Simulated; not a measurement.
**BGeP+ (doublet): wave-function methods side by side, cc-pVDZ**

One table from this session's results is given with a row withheld; the runs are named, their logs left out.

Method: cc-pVDZ, core rule «outside noble gas», up to 20 orbitals frozen; program: unnamed code, Gaussian basis.

Plan: UHF; CCSD(T) on ROHF; CCSD(T) on UHF; BCCD(T) on ROHF; CISD; CCSDT(Q) on ROHF; CCSDT(Q) on UHF; CASSCF and NEVPT2, 9 electrons in 11 orbitals.

36 further runs of the same task are left out: 1 for a known fault of the program, 21 that didn't finish, 14 set aside as unsound or not needed.

## What is computed

The geometry is a PBE0/def2-TZVP stationary point (not a proven minimum) of the parent state, kept for this charge and spin. No spin-orbit coupling is included. The filled d shell of Ge may be among the frozen orbitals whatever the setting's name suggests; the logs give the count.

3 atoms, charge 1, spin multiplicity 2.

Atoms are counted from 1 here; the program's logs count them from 0.

Bond lengths: B1–P2 1.899 Å, P2–Ge3 2.132 Å. Angles: B1–P2–Ge3 99.4°.

The first run:

in.yaml reads:

```yaml
crystal:
  periodic: [false, false, false]
  atoms:
    - {symbol: B, position_ang: [0.000000, -1.147784, 2.057616]}
    - {symbol: P, position_ang: [0.000000, 0.554167, 1.215154]}
    - {symbol: Ge, position_ang: [0.000000, -0.065473, -0.824378]}
basis:
  gaussian: {orbitals: cc-pVDZ}
total_charge: 1
magnetization: {spin_polarized: true, initial_magnetization: 1}
hamiltonian: {xc: hf}
output: {orbitals: {seedname: orbitals}}
```

Launch:

```bash
> dft run in.yaml --threads 1 --pin off --events-out ev --progress --plain --max-ram 2393MiB
```

Steps of the session up to this table: UHF; CCSD(T) on ROHF; CCSD(T) on UHF; BCCD(T) on ROHF; CISD; CCSDT(Q) on ROHF; CCSDT(Q) on UHF; CASSCF and NEVPT2, 9 electrons in 11 orbitals.

One of the session's tables, all rows but one given; the rest of the session is left out.

```
        method  from RCCSDT(Q) (meV)
          ROHF               +7413.3
           UHF               +7327.6
          RMP2               +1411.2
          UMP2               +1396.4
          CISD               +1314.1
         RCCSD                +569.2
         UCCSD                     ?
      RCCSD(T)                 +97.7
      UCCSD(T)                +100.7
       BCCD(T)                 +90.3
        RCCSDT                 +42.8
        UCCSDT                 +42.8
     RCCSDT(Q)                     0
     UCCSDT(Q)                 -14.4
CASSCF valence               +4117.8
NEVPT2 valence                +938.2
```

Estimate the missing values for UCCSD.

As computed: from RCCSDT(Q) (meV): +564.8. In the column «from RCCSDT(Q) (meV)» it lies between UCCSD(T) (+100.7) and RCCSD (+569.2).

Among the levels timed on like hardware and quicker than the yardstick, those that no quicker one beats, quickest first: CISD (18 s, +1314.1 meV); BCCD(T) (36 s, +90.3 meV).

To keep in mind: Restricted and unrestricted rows rest on different reference determinants; where their highest levels disagree by more than a few hundredths of an eV, they describe different states and don't form one ladder.

Time and hardware: 8 timed runs behind this (inputs of 3 atoms) took 18 s to 2.3 min of wall time each (median 51 s), on one thread of AMD EPYC. Of these: BCCD(T)/cc-pVDZ, 36 s; CCSD(T)/cc-pVDZ (2 runs), 45 to 62 s each; CCSDT(Q)/cc-pVDZ (2 runs), 1.9 to 2.3 min each. The times give a sense of scale, and aren't a controlled comparison. The hosts were shared, so the times are rough. The program was a development build.
